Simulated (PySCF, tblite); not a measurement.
# C2H9NSi: metal-cation adducts, part 3 of 3

tblite 0.8.0 and PySCF 2.14.0. Atoms count from 0. The steps go on from the part before.

## Step 13: Single point (C2H9KNSi+): wB97X-D3(BJ)/def2-TZVP

Geometry: PBE0-D3(BJ)/def2-SVP.

What the job is given:

```
{"job": {"kind": "sp", "xc": "wB97X", "basis": "def2-TZVP", "d3": "d3bj", "grid": 2}, "charge": 1, "multiplicity": 1}
C     -0.242602     1.448525     0.164126
N     -0.002062     0.049044     0.511262
C     -1.210554    -0.756520     0.345847
Si     1.469577    -0.661471    -0.192311
H     -0.588569     1.579220    -0.878547
H     -1.024631     1.883462     0.812913
H      0.674764     2.045488     0.287369
H     -1.602661    -0.735924    -0.688502
H     -1.018615    -1.809804     0.605626
H     -2.022213    -0.384162     0.997364
H      1.620304    -1.994396     0.465660
H      1.411886    -0.805904    -1.675218
H      2.586822     0.239586     0.218079
K      0.427124     0.032306     3.245695
```

Standard output:

```text
coarse grid: 12856 points
cycle   1  E = -1025.7959158545  dE =  3.358e-01  |g| = 2.934e-01  |ddm| = 2.533e+00
cycle   2  E = -1025.8148920042  dE = -1.898e-02  |g| = 1.917e-01  |ddm| = 4.083e-01
cycle   3  E = -1025.8211741456  dE = -6.282e-03  |g| = 5.832e-02  |ddm| = 1.313e-01
cycle   4  E = -1025.8219440202  dE = -7.699e-04  |g| = 1.471e-02  |ddm| = 5.778e-02
cycle   5  E = -1025.8219988342  dE = -5.481e-05  |g| = 2.745e-03  |ddm| = 1.638e-02
cycle   6  E = -1025.8220020759  dE = -3.242e-06  |g| = 8.516e-04  |ddm| = 5.220e-03
final grid: 106360 points
cycle   7  E = -1025.8087098991  dE = -3.195e-05  |g| = 2.062e-03  |ddm| = 2.298e-02
cycle   8  E = -1025.8087106058  dE = -7.067e-07  |g| = 1.078e-03  |ddm| = 2.907e-03
cycle   9  E = -1025.8087108497  dE = -2.439e-07  |g| = 2.318e-04  |ddm| = 7.576e-04
cycle  10  E = -1025.8087108676  dE = -1.783e-08  |g| = 5.236e-05  |ddm| = 3.379e-04
cycle  11  E = -1025.8087108687  dE = -1.103e-09  |g| = 2.084e-05  |ddm| = 9.403e-05
converged SCF energy = -1025.8087108687
```

Run time: 14 s. Hardware: 1 thread of Arm Neoverse V1, shared host; peak memory 1 GiB.

## Step 14: Relaxing the molecule with GFN2-xTB

This step treats C₂H₉NNaSi+, `CN(C)[SiH3].[Na+]`.

What the job is given:

```
{"job": {"kind": "relax", "xc": "GFN2-xTB", "basis": "xTB"}, "charge": 1, "multiplicity": 1}
C     -0.258900     1.440700     0.192900
N     -0.054900     0.035900     0.254100
C     -1.227600    -0.776100     0.275700
Si     1.480400    -0.645900    -0.198300
H     -0.765200     1.754000    -0.738100
H     -0.939300     1.781500     1.016200
H      0.672900     2.006300     0.271500
H     -1.815700    -0.664400    -0.662600
H     -0.997100    -1.841300     0.407600
H     -1.923900    -0.474800     1.106800
H      1.578700    -2.018800     0.439100
H      1.691200    -0.843000    -1.656800
H      2.550600     0.246000     0.340400
Na     0.555900     0.197800     2.679000
```

Standard output:

```text
step      E/eV     max force
  0    -364.05998    1.621
  1    -364.13001    0.752
  2    -364.15489    0.500
  3    -364.17030    0.389
  4    -364.18583    0.425
  5    -364.20061    0.413
  6    -364.21386    0.397
  7    -364.22749    0.381
  8    -364.23999    0.284
  9    -364.24963    0.302
 10    -364.25710    0.234
 11    -364.26261    0.203
 12    -364.26713    0.221
 13    -364.27207    0.223
 14    -364.27757    0.197
 15    -364.28349    0.203
 16    -364.28910    0.187
 17    -364.29354    0.141
 18    -364.29742    0.175
 19    -364.30126    0.231
 20    -364.30515    0.215
 21    -364.30896    0.142
 22    -364.31251    0.154
 23    -364.31638    0.196
 24    -364.32146    0.238
 25    -364.32651    0.191
 26    -364.32976    0.123
 27    -364.33169    0.101
 28    -364.33288    0.098
 29    -364.33363    0.072
 30    -364.33425    0.083
 31    -364.33492    0.081
 32    -364.33586    0.117
 33    -364.33704    0.118
 34    -364.33805    0.078
 35    -364.33886    0.081
 36    -364.33987    0.099
 37    -364.34143    0.129
 38    -364.34320    0.128
 39    -364.34437    0.085
 40    -364.34492    0.056
 41    -364.34526    0.065
 42    -364.34565    0.073
 43    -364.34601    0.047
 44    -364.34625    0.039
 45    -364.34640    0.038
 46    -364.34658    0.048
 47    -364.34681    0.053
 48    -364.34701    0.035
 49    -364.34712    0.024
 50    -364.34718    0.026
 51    -364.34724    0.025
 52    -364.34733    0.025
 53    -364.34743    0.025
 54    -364.34752    0.022
 55    -364.34756    0.013
 56    -364.34759    0.011
 57    -364.34762    0.013
 58    -364.34765    0.012
 59    -364.34767    0.011
 60    -364.34769    0.013
 61    -364.34772    0.013
 62    -364.34776    0.016
 63    -364.34783    0.026
 64    -364.34789    0.026
 65    -364.34794    0.017
 66    -364.34798    0.016
 67    -364.34803    0.019
 68    -364.34811    0.022
 69    -364.34822    0.023
 70    -364.34831    0.023
 71    -364.34838    0.017
 72    -364.34842    0.016
 73    -364.34845    0.016
 74    -364.34848    0.012
 75    -364.34851    0.017
 76    -364.34854    0.020
 77    -364.34859    0.028
 78    -364.34865    0.031
 79    -364.34870    0.020
 80    -364.34872    0.008
```

Relaxation path: (not every step is listed)

```csv
step,energy from step 0 (eV),largest force (eV/Å)
0,0.0000,1.6213
1,-0.0700,0.7525
2,-0.0949,0.5002
3,-0.1103,0.3892
4,-0.1259,0.4247
5,-0.1406,0.4131
6,-0.1539,0.3966
7,-0.1675,0.3807
8,-0.1800,0.2844
14,-0.2176,0.1974
20,-0.2452,0.2146
26,-0.2698,0.1233
32,-0.2759,0.1175
38,-0.2832,0.1277
44,-0.2863,0.0392
50,-0.2872,0.0262
56,-0.2876,0.0114
62,-0.2878,0.0156
68,-0.2881,0.0219
74,-0.2885,0.0124
75,-0.2885,0.0166
76,-0.2886,0.0197
77,-0.2886,0.0280
78,-0.2887,0.0307
79,-0.2887,0.0199
80,-0.2887,0.0081
```

Distances of close pairs at the start and the end, largest changes first:

```csv
bond,before (Å),after (Å),change (Å)
Si3–Na13,3.138,3.453,+0.316
N1–Na13,2.506,2.322,-0.184
C0–Na13,2.896,3.032,+0.136
Si3–H10,1.517,1.466,-0.051
C0–N1,1.421,1.464,+0.043
N1–Si3,1.740,1.781,+0.041
N1–C2,1.427,1.464,+0.037
C2–H9,1.125,1.094,-0.032
```

The final coordinates are the input of the step that follows.

## Step 15: Infrared spectrum with GFN2-xTB

What the job is given:

```
{"job": {"kind": "ir", "xc": "GFN2-xTB", "basis": "xTB"}, "charge": 1, "multiplicity": 1}
C     -0.214898     1.415963     0.213092
N      0.057778     0.025562     0.579662
C     -1.157827    -0.760447     0.362365
Si     1.466835    -0.639504    -0.282493
H     -0.532951     1.490564    -0.831644
H     -1.013479     1.830354     0.834760
H      0.684525     2.016870     0.334947
H     -1.479491    -0.709491    -0.682854
H     -0.974040    -1.805084     0.606675
H     -1.977285    -0.383933     0.981070
H      1.547956    -1.988555     0.284893
H      1.300315    -0.639186    -1.730685
H      2.534187     0.259320     0.169825
Na     0.305481     0.085497     2.887837
```

Standard output:

```text
mode    cm-1     km/mol
  1      50.8      9.88
  2      57.5      8.51
  3     112.7     12.01
  4     155.1      0.08
  5     246.1      5.08
  6     248.9      0.21
  7     306.3      1.78
  8     323.6      3.03
  9     401.8      7.13
 10     553.7     69.22
 11     599.8     86.35
 12     654.9    130.71
 13     724.6    215.11
 14     773.6    147.23
 15     793.8    304.82
 16     980.6     63.99
 17    1035.3      0.82
 18    1079.7      0.00
 19    1135.5      4.95
 20    1151.7     42.69
 21    1225.6     25.33
 22    1414.0      5.85
 23    1432.0      1.07
 24    1463.2      0.63
 25    1476.2     10.91
 26    1493.8     10.38
 27    1500.4     19.96
 28    2214.6    303.90
 29    2225.4    266.51
 30    2312.0    196.66
 31    2918.5     34.50
 32    2924.0      1.34
 33    2940.1      3.71
 34    2947.0     72.52
 35    3003.6     20.74
 36    3004.8     29.60
ZPE 274.432  H(298)-E 300.178  G(298)-E 188.634 kJ/mol  S 374.12 J/(mol K)
```

The strongest bands and the atoms that carry them (share of the mass-weighted mode):

```csv
cm⁻¹,km/mol,atoms
600,86.3,"H10 42 %, H12 42 %"
655,130.7,"N1 37 %, Si3 25 %"
725,215.1,"H10 45 %, H12 45 %"
774,147.2,"H11 60 %, H12 18 %, H10 18 %"
794,304.8,"H12 36 %, H10 35 %, H11 22 %"
2215,303.9,H12 96 %
2225,266.5,H10 96 %
2312,196.7,H11 97 %
```

## Step 16: Optimising the geometry at PBE0-D3(BJ)/def2-SVP

This step treats C₂H₉NNaSi+, `CN(C)[SiH3].[Na+]`.

The job, as its differences from that of step 15:

```diff
@@ -1,2 +1,2 @@
-{"job": {"kind": "ir", "xc": "GFN2-xTB", "basis": "xTB"}, "charge": 1, "multiplicity": 1}
+{"job": {"xc": "PBE0", "basis": "def2-SVP", "d3": "d3bj", "grid": 1, "kind": "geom"}, "charge": 1, "multiplicity": 1}
 C     -0.214898     1.415963     0.213092
```

Standard output:

```text
step   0  E = -587.35940185  max force = 0.012030
step   1  E = -587.36217551  max force = 0.004593
step   2  E = -587.36123820  max force = 0.011269
step   3  E = -587.36259839  max force = 0.002736
step   4  E = -587.36266381  max force = 0.001600
step   5  E = -587.36271977  max force = 0.000190
step   6  E = -587.36271973  max force = 0.000045
optimisation converged
```

Wall time 40 s (1 thread of Arm Neoverse V1, shared host); peak memory 0.53 GiB.

The steps of the relaxation: (the energy doesn't fall at every step)

```csv
step,energy from step 0 (eV),largest force component (eV/Å)
0,0.0000,0.6186
1,-0.0755,0.2362
2,-0.0500,0.5795
3,-0.0870,0.1407
4,-0.0888,0.0823
5,-0.0903,0.0098
6,-0.0903,0.0023
```

Close pairs (by a distance rule), those that changed most:

```csv
bond,before (Å),after (Å),change (Å)
Si3–Na13,3.453,3.346,-0.108
Si3–H11,1.458,1.490,+0.032
Si3–H10,1.466,1.491,+0.026
Si3–H12,1.467,1.491,+0.025
N1–Na13,2.322,2.338,+0.016
N1–Si3,1.781,1.796,+0.016
C2–H8,1.088,1.101,+0.013
C0–H6,1.089,1.101,+0.013
```

The end geometry stands in the next job.

```csv
at the end point,value
point group (found at 0.08 Å tolerance),Cs
"rotational constants (GHz, main isotopes)","3.479, 2.419, 2.042"
```

## Step 17: Single point (C2H9NNaSi+): wB97X-D3(BJ)/def2-TZVP

Geometry: PBE0-D3(BJ)/def2-SVP.

What the job is given:

```
{"job": {"kind": "sp", "xc": "wB97X", "basis": "def2-TZVP", "d3": "d3bj", "grid": 2}, "charge": 1, "multiplicity": 1}
C     -0.231512     1.446759     0.222682
N      0.018038     0.039534     0.565829
C     -1.191228    -0.767526     0.350675
Si     1.463833    -0.633512    -0.260794
H     -0.548726     1.572524    -0.829006
H     -1.036849     1.866225     0.850327
H      0.675448     2.053040     0.372895
H     -1.542785    -0.726746    -0.696812
H     -1.006076    -1.823952     0.600346
H     -2.021659    -0.403038     0.979905
H      1.627275    -2.011821     0.284974
H      1.294893    -0.642309    -1.740680
H      2.600259     0.235976     0.159651
Na     0.446188    -0.007323     2.864127
```

Standard output:

```text
coarse grid: 12064 points
cycle   1  E = -588.1498086554  dE =  3.702e-01  |g| = 2.925e-01  |ddm| = 2.487e+00
cycle   2  E = -588.1709683353  dE = -2.116e-02  |g| = 1.646e-01  |ddm| = 4.222e-01
cycle   3  E = -588.1753126891  dE = -4.344e-03  |g| = 5.699e-02  |ddm| = 1.203e-01
cycle   4  E = -588.1760033147  dE = -6.906e-04  |g| = 1.809e-02  |ddm| = 5.480e-02
cycle   5  E = -588.1760794789  dE = -7.616e-05  |g| = 2.815e-03  |ddm| = 1.672e-02
cycle   6  E = -588.1760827956  dE = -3.317e-06  |g| = 8.939e-04  |ddm| = 5.142e-03
final grid: 105000 points
cycle   7  E = -588.1707871002  dE = -3.436e-05  |g| = 2.576e-03  |ddm| = 2.596e-02
cycle   8  E = -588.1707880140  dE = -9.138e-07  |g| = 1.415e-03  |ddm| = 3.356e-03
cycle   9  E = -588.1707883539  dE = -3.400e-07  |g| = 2.158e-04  |ddm| = 8.502e-04
cycle  10  E = -588.1707883685  dE = -1.455e-08  |g| = 9.465e-05  |ddm| = 3.324e-04
cycle  11  E = -588.1707883705  dE = -2.049e-09  |g| = 2.769e-05  |ddm| = 9.227e-05
converged SCF energy = -588.1707883705
```

Run time: 13 s. Hardware: 1 thread of Arm Neoverse V1, shared host; peak memory 0.99 GiB.

## Step 18: Metal-cation adducts: wB97X-D3(BJ)/def2-TZVP

This step combines the energies above: geometries from PBE0-D3(BJ)/def2-SVP, zero-point and thermal terms from GFN2-xTB.

What the job is given:

```
{"job": {"kind": "mc", "partners": ["Cs+", "K+", "Na+"], "geom": {"xc": "PBE0", "basis": "def2-SVP", "d3": "d3bj", "grid": 1}, "level": {"xc": "wB97X", "basis": "def2-TZVP", "d3": "d3bj"}}, "charge": 0, "multiplicity": 1}
C     -0.275158     1.446864     0.198181
N     -0.044155     0.027211     0.277140
C     -1.245029    -0.768522     0.272487
Si     1.482904    -0.660520    -0.177653
H     -0.761979     1.757827    -0.749466
H     -0.928340     1.783201     1.024950
H      0.672494     2.000480     0.282489
H     -1.827126    -0.673373    -0.667626
H     -1.006119    -1.834488     0.408837
H     -1.914530    -0.472123     1.101474
H      1.585605    -2.014825     0.446013
H      1.699637    -0.836269    -1.656707
H      2.561767     0.243679     0.323788
```

Output (the driver's rows laid out field by field):

```text
metal-cation adducts, wB97X-D3(BJ)/def2-TZVP // PBE0-D3(BJ)/def2-SVP

row 1
  formula                 C2H9CsNSi
  charge                  1
  multiplicity            1
  smiles                  CN(C)[SiH3].[Cs+]
  kept                    yes
  pieces                  1
  point_group             Cs
  partner                 Cs+
  start_atom              1
  bound_to                1 N 3.15; 3 Si 3.92
  nearest                 1 N 3.15
  parent_bonds_kept       yes
  faults                  thermal_terms_from_another_structure
  electronic              67.13
  enthalpy                66.88
  free_energy             35.56

row 2
  formula                 C2H9KNSi
  charge                  1
  multiplicity            1
  smiles                  CN(C)[SiH3].[K+]
  kept                    yes
  pieces                  1
  point_group             C1
  partner                 K+
  start_atom              1
  bound_to                1 N 2.768
  nearest                 1 N 2.768
  parent_bonds_kept       yes
  faults                  thermal_terms_from_another_structure
  electronic              82.73
  enthalpy                82.02
  free_energy             51.07

row 3
  formula                 C2H9NNaSi
  charge                  1
  multiplicity            1
  smiles                  CN(C)[SiH3].[Na+]
  kept                    yes
  pieces                  1
  point_group             Cs
  partner                 Na+
  start_atom              1
  bound_to                1 N 2.338
  nearest                 1 N 2.338
  parent_bonds_kept       yes
  electronic              119.14
  enthalpy                119.18
  free_energy             89.11
  partner_charge          0.924
```

It took 5.3 min on 1 thread of Arm Neoverse V1, shared host; peak memory 0.44 GiB.

Some single points behind these values are not shown above.

Energy given off on binding (kJ/mol, gas phase, 298 K for the thermal columns):

```csv
partner,nearest atom,electronic,enthalpy,free energy
Cs+,"N1, 3.15 Å",67.1,66.9,35.6
K+,"N1, 2.77 Å",82.7,82.0,51.1
Na+,"N1, 2.34 Å",119.1,119.2,89.1
```

The driver flags rows whose values are rough: thermal terms taken from another structure (Cs+, K+).

## Step 19: What came out

The summary covers parts 1 to 3.

```
                                            quantity                 value
           strongest single infrared mode (GFN2-xTB)  829 cm⁻¹, 419 km/mol
                        zero-point energy (GFN2-xTB)         65.4 kcal/mol
                                         point group                    Cs
                rotational constants (main isotopes)  8.41, 4.41, 3.12 GHz
binding enthalpy (−ΔH), Cs+ (wB97X-D3(BJ)/def2-TZVP)           66.9 kJ/mol
 binding enthalpy (−ΔH), K+ (wB97X-D3(BJ)/def2-TZVP)           82.0 kJ/mol
binding enthalpy (−ΔH), Na+ (wB97X-D3(BJ)/def2-TZVP)          119.2 kJ/mol
```

All 33 modes are real, so the xTB geometry is a minimum. The strongest single mode, at 829 cm⁻¹, moves mainly H10, H11 and H12. GFN2-xTB is a fitted tight-binding method: band positions and strengths are rough. Its intensities can rank the bands wrongly. Relaxing lowered the energy by 0.077 eV in 3 steps; the close pair that moved most is Si3–H12, from 1.462 to 1.494 Å (PBE0/def2-SVP). No frequency check was run at this level, so the end point may be a saddle. Steps that list no spin-orbit terms leave them out, which matters at and beside the heavy atoms. At wB97X-D3(BJ)/def2-TZVP the binding enthalpy (−ΔH) runs from 66.9 kJ/mol (Cs+) to 119.2 kJ/mol (Na+). The driver flags rows whose values are rough: thermal terms taken from another structure (Cs+, K+).
